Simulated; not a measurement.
# ScB3: structure types compared, part 3 of 4

Which of 2 starting structures gives the lowest energy for ScB3? Each is relaxed alike.

DFT PBE, scalar-relativistic, plane waves, PAW. The steps go on from the part before.

### Step 4. The relaxation (candidate A)

File input.yaml:

```yaml
crystal:
  lattice:
    - [3.4909835219, 0.0, 0.0]
    - [-1.745491761, 3.0232804142, 0.0]
    - [0.0, 0.0, 3.6827595902]
  atoms:
    - { symbol: Sc, position: [0.0, 0.0, 0.0] }
    - { symbol: B, position: [0.5, 0.0, 0.5] }
    - { symbol: B, position: [0.5, 0.5, 0.5] }
    - { symbol: B, position: [0.0, 0.5, 0.5] }
basis:
  ecutwfc: 420
kpoints:
  mp_grid: { grid: [18, 18, 12] }
hamiltonian:
  xc: pbe
scf:
  occupations: { method: gaussian, width: 0.1 }
output:
  forces: true
  stress: true
  eigenvalues: true
  write_density: true
  write_potential: true
  elf: true
  volumetric_format: npy
relax:
  adjacent_minimum: "off"
  f_tol: 0.01
  max_steps: 80
  cell: { stress_tol: 0.05 }
```

On the command line:

```bash
$ dft run input.yaml --threads 1 --pin off --max-ram 2560MiB --backend cpu --events-out ev --progress --plain --runs-dir out
```

Output (excerpt; [...] marks lines left out):

```text
Warning: RAYON_NUM_THREADS=1 ignored (pool sized by the plan → 1); use --threads N
[...]
Pseudopotentials: kind: paw
Pseudopotential: Sc, paw, valence charge 11, recommended cutoff 420 eV (normal), Sc.paw
Pseudopotential: B, paw, valence charge 3, recommended cutoff 420 eV (normal), B.paw
Functional definition: PBE
[...]
Crystal: 4 atoms, lattice volume = 38.869 Å³
[...]
  cell:  # Å, volume = 38.8921 Å³
    - [3.493665784382924, 2.8889708231721342e-11, 0.0]
    - [-1.746832892216481, 3.025603321593654, 0.0]
    - [0.0, 0.0, 3.679325617916815]
  atoms:
    - { symbol: Sc, position: [-3.813967608264341e-37, -3.3178811597858944e-37, 0.0] }
    - { symbol: B, position: [0.49999999999999994, 0.0, 0.5] }
    - { symbol: B, position: [0.49999999999999994, 0.5, 0.5] }
    - { symbol: B, position: [0.0, 0.5, 0.5] }
```

Run time: 43 s. Hardware: 1 thread of Intel Xeon Platinum 8259CL at 2.50GHz (Skylake/Cascade Lake), shared host; peak memory 0.51 GiB.

Relaxation path:

```csv
step,E - E(step 1) (eV/cell),largest force component (eV/Å),pressure (GPa),volume (Å³)
1,0.0000,0.0000,0.17,38.87
2,-0.0001,0.0000,0.13,38.87
3,0.0000,0.0000,0.00,38.89
4,-0.0001,0.0000,0.00,38.89
```

Step 1 is the start. Step 4 repeats the geometry before it on a plane-wave basis chosen anew for that cell, so its energy need not be comparable with the rows above.

|  | before | after | change |
| --- | --- | --- | --- |
| a (Å) | 3.491 | 3.494 | +0.1 % |
| b (Å) | 3.491 | 3.494 | +0.1 % |
| c (Å) | 3.683 | 3.679 | -0.1 % |
| volume (Å³/atom) | 9.72 | 9.72 | +0.1 % |
| shortest distance (Å) | 1.745 | 1.747 | +0.1 % |
| space group (0.01 Å) | P6/mmm | P6/mmm | same |

Forces and stress were held to the start's 24 operations: a distortion of lower symmetry was not tested.

Density in a lattice plane of the grid's cell (edges 3.49 and 3.68 Å, at 1.000 of the third edge), which holds Sc and B.

Ten even steps from ' ' (0.10 e/Å³) to '@' (7.41 e/Å³):
```
@@@@%%++--..                      ..--++%%@@
%%##**==::                          ::==**##
++==--::..                          ..::--==
::....                                  ....
                                            
                                            
                                            
                                            
                                            
                                            
                                            
                                            
                                            
                                            
                                            
::....                                  ....
++==--::..                          ..::--==
%%##**==::                          ::==**##
@@@@%%++--..                      ..--++%%@@
@@@@%%**--..                      ..--**%%@@
```
Columns run along the first of these edges and rows up along the second, over one cell in 22 and 20 even steps from the bottom left corner. Atoms in the plane (fractional): Sc at (1.00, 0.00), B at (0.50, 0.50).

ELF in the same plane.

Ten even steps from ' ' (0.00) to '@' (0.73):
```
..==##@@@@##--......::--::......--##@@@@##==
##%%@@@@%%++::....::--==--::....::++%%@@@@%%
@@@@@@%%**--....--==++**++==--....--**%%@@@@
%%##**==::....--++**######**++--....::==**##
----::....::--++##%%%%%%%%%%##++--::....::--
      ..::==**##%%%%######%%%%##**==::..    
    ..::==**%%%%%%##++==++##%%%%%%**==::..  
    ..--++##@@%%##==::..::==##%%@@##++--..  
  ..::==**%%@@%%**::      ::**%%@@%%**==::..
....::==**%%@@%%++::      ::++%%@@%%**==::..
  ..::==**%%@@%%**::      ::**%%@@%%**==::..
    ..--++##@@%%##==::..::==##%%@@##++--..  
    ..::==**%%%%%%##++==++##%%%%%%**==::..  
      ..::==**##%%%%######%%%%##**==::..    
----::....::--++##%%%%%%%%%%##++--::....::--
%%##**==::....--++**######**++--....::==**##
@@@@@@%%**--....--==++**++==--....--**%%@@@@
##%%@@@@%%++::....::--==--::....::++%%@@@@%%
..==##@@@@##--......::--::......--##@@@@##==
  ..++%%@@##--......::::::......--##@@%%++..
```
Columns run along the first of these edges and rows up along the second, over one cell in 22 and 20 even steps from the bottom left corner. Atoms in the plane (fractional): Sc at (1.00, 0.00), B at (0.50, 0.50).

Both are smooth fields of the valence electrons: close to the nuclei they are not physical.

Maxima of ELF outside the ion cores: 0.81 on the B–B line, 0.9 Å from B.

### Step 5. Variant: chi_scale 0.3, accuracy medium, ecutwfc left out

File input.yaml:

```yaml
crystal:
  lattice:
    - [3.4936657844, 0.0, 0.0]
    - [-1.7468328922, 3.0256033216, 0.0]
    - [0.0, 0.0, 3.6793256179]
  atoms:
    - { symbol: Sc, position: [0.0, 0.0, 0.0] }
    - { symbol: B, position: [0.5, 0.0, 0.5] }
    - { symbol: B, position: [0.5, 0.5, 0.5] }
    - { symbol: B, position: [0.0, 0.5, 0.5] }
kpoints:
  mp_grid: { grid: [18, 18, 12] }
hamiltonian:
  xc: pbe
scf:
  occupations: { method: gaussian, width: 0.1 }
  initial_density: { chi_scale: 0.3 }
output:
  forces: true
  eigenvalues: true
  stress: true
accuracy: medium
```

On the command line:

```bash
$ dft run input.yaml --threads 1 --pin off --max-ram 2560MiB --backend cpu --events-out ev --progress --plain --runs-dir out
```

Output (excerpt; [...] marks lines left out):

```text
Warning: RAYON_NUM_THREADS=1 ignored (pool sized by the plan → 1); use --threads N
[...]
[... 4 set-up lines as earlier in the session ...]
[...]
Crystal: 4 atoms, lattice volume = 38.892 Å³
[...]
  atom   4  B      0.00000000     0.00000000     0.00000000
[...]
--- Stress (GPa, compression-positive) ---
        0.001791       0.000000       0.000000
       -0.000000       0.001791       0.000000
        0.000000       0.000000      -0.001647
  P = ⅓ Tr σ = 0.0006 GPa (0.006 kbar)
--- Band table (eV; the first three rows and the last of 259) ---
  k-point 0: bands = ["-37.2384", "-15.9940", "-15.8170", "-15.8170", "-1.9871", "4.9283", "7.6948", "9.4772", "9.4772", "10.7535", "11.4630", "11.4630", "14.2715", "14.2715"]
[...]
```

It took 13 s on 1 thread of Intel Xeon Platinum 8259CL at 2.50GHz (Skylake/Cascade Lake), shared host; peak memory 0.45 GiB.

| run | ending | energy change | pressure (GPa) | gap (eV) | force (eV/Å) | cycles | time |
| --- | --- | --- | --- | --- | --- | --- | --- |
| step 4 | converged | 0 | 0.0 | 0.00 | 0.00 | - | 43 s |
| variant | converged | 0.0 meV/atom | 0.0 | 0.00 | 0.00 | 7 | 13 s |

Same state: the changed start leaves the energy within 0.5 meV/atom.

### Step 6. Candidate B: ReO3 type (Pm-3m, No. 221)

It takes space group Pm-3m (No. 221, cubic). Conventional cell: a = 3.657 Å, b = 3.657 Å, c = 3.657 Å, α = 90.00°, β = 90.00°, γ = 90.00°. Around Sc (site symmetry m-3m) lie 6 B at 1.83 Å. Around B (site symmetry 4/mmm) lie 2 Sc at 1.83 Å.

```cif
data_structure
_symmetry_space_group_name_H-M 'Pm-3m'
_symmetry_Int_Tables_number 221
_cell_length_a 3.6574
_cell_length_b 3.6574
_cell_length_c 3.6574
_cell_angle_alpha 90.000
_cell_angle_beta 90.000
_cell_angle_gamma 90.000
_cell_volume 48.93
loop_
_atom_site_label
_atom_site_type_symbol
_atom_site_symmetry_multiplicity
_atom_site_Wyckoff_symbol
_atom_site_fract_x
_atom_site_fract_y
_atom_site_fract_z
_atom_site_occupancy
Sc1 Sc 1 a 0.00000 0.00000 0.00000 1
B1 B 3 d 0.50000 0.00000 0.00000 1
```

### Step 7. Quick check of gap, pressure and forces (candidate B)

File input.yaml:

```yaml
crystal:
  lattice:
    - [3.6574498895, 0.0, 0.0]
    - [0.0, 3.6574498895, 0.0]
    - [0.0, 0.0, 3.6574498895]
  atoms:
    - { symbol: Sc, position: [0.0, 0.0, 0.0] }
    - { symbol: B, position: [0.5, 0.0, 0.0] }
    - { symbol: B, position: [0.0, 0.5, 0.0] }
    - { symbol: B, position: [0.0, 0.0, 0.5] }
basis:
  ecutwfc: 420
kpoints:
  mp_grid: { grid: [6, 6, 6] }
hamiltonian:
  xc: pbe
scf:
  occupations: { method: gaussian, width: 0.1 }
  lower_state_search: "off"
output:
  forces: true
  stress: true
  eigenvalues: true
```

On the command line:

```bash
$ dft run input.yaml --threads 1 --pin off --max-ram 2560MiB --backend cpu --events-out ev --progress --plain --runs-dir out
```

Output (excerpt; [...] marks lines left out):

```text
Warning: RAYON_NUM_THREADS=1 ignored (pool sized by the plan → 1); use --threads N
[...]
[... 4 set-up lines as earlier in the session ...]
[...]
Crystal: 4 atoms, lattice volume = 48.925 Å³
[...]
  atom   4  B      0.00000000     0.00000000     0.00000000
[...]
--- Stress (GPa, compression-positive) ---
       51.784667       0.000000       0.000000
        0.000000      51.784667       0.000000
        0.000000       0.000000      51.784667
  P = ⅓ Tr σ = 51.7847 GPa (517.847 kbar)
--- Band table (eV; the first three rows and the last of 20) ---
  k-point 0: bands = ["-39.1426", "-18.5996", "-18.5996", "-18.5996", "-1.7212", "2.5400", "2.5400", "7.2756", "7.2756", "7.2756", "10.5663", "10.5663", "10.5663", "10.8409"]
[...]
```

Run time: 1.6 s. Hardware: 1 thread of Intel Xeon Platinum 8259CL at 2.50GHz (Skylake/Cascade Lake), shared host; peak memory 0.36 GiB.

From the probe: pressure 51.8 GPa, largest force 0.00 eV/Å, gap on this mesh none (metal). With stress or forces this large, a rough relaxation on a coarse mesh goes ahead of the careful one.

(Continued in part 4 of 4.)
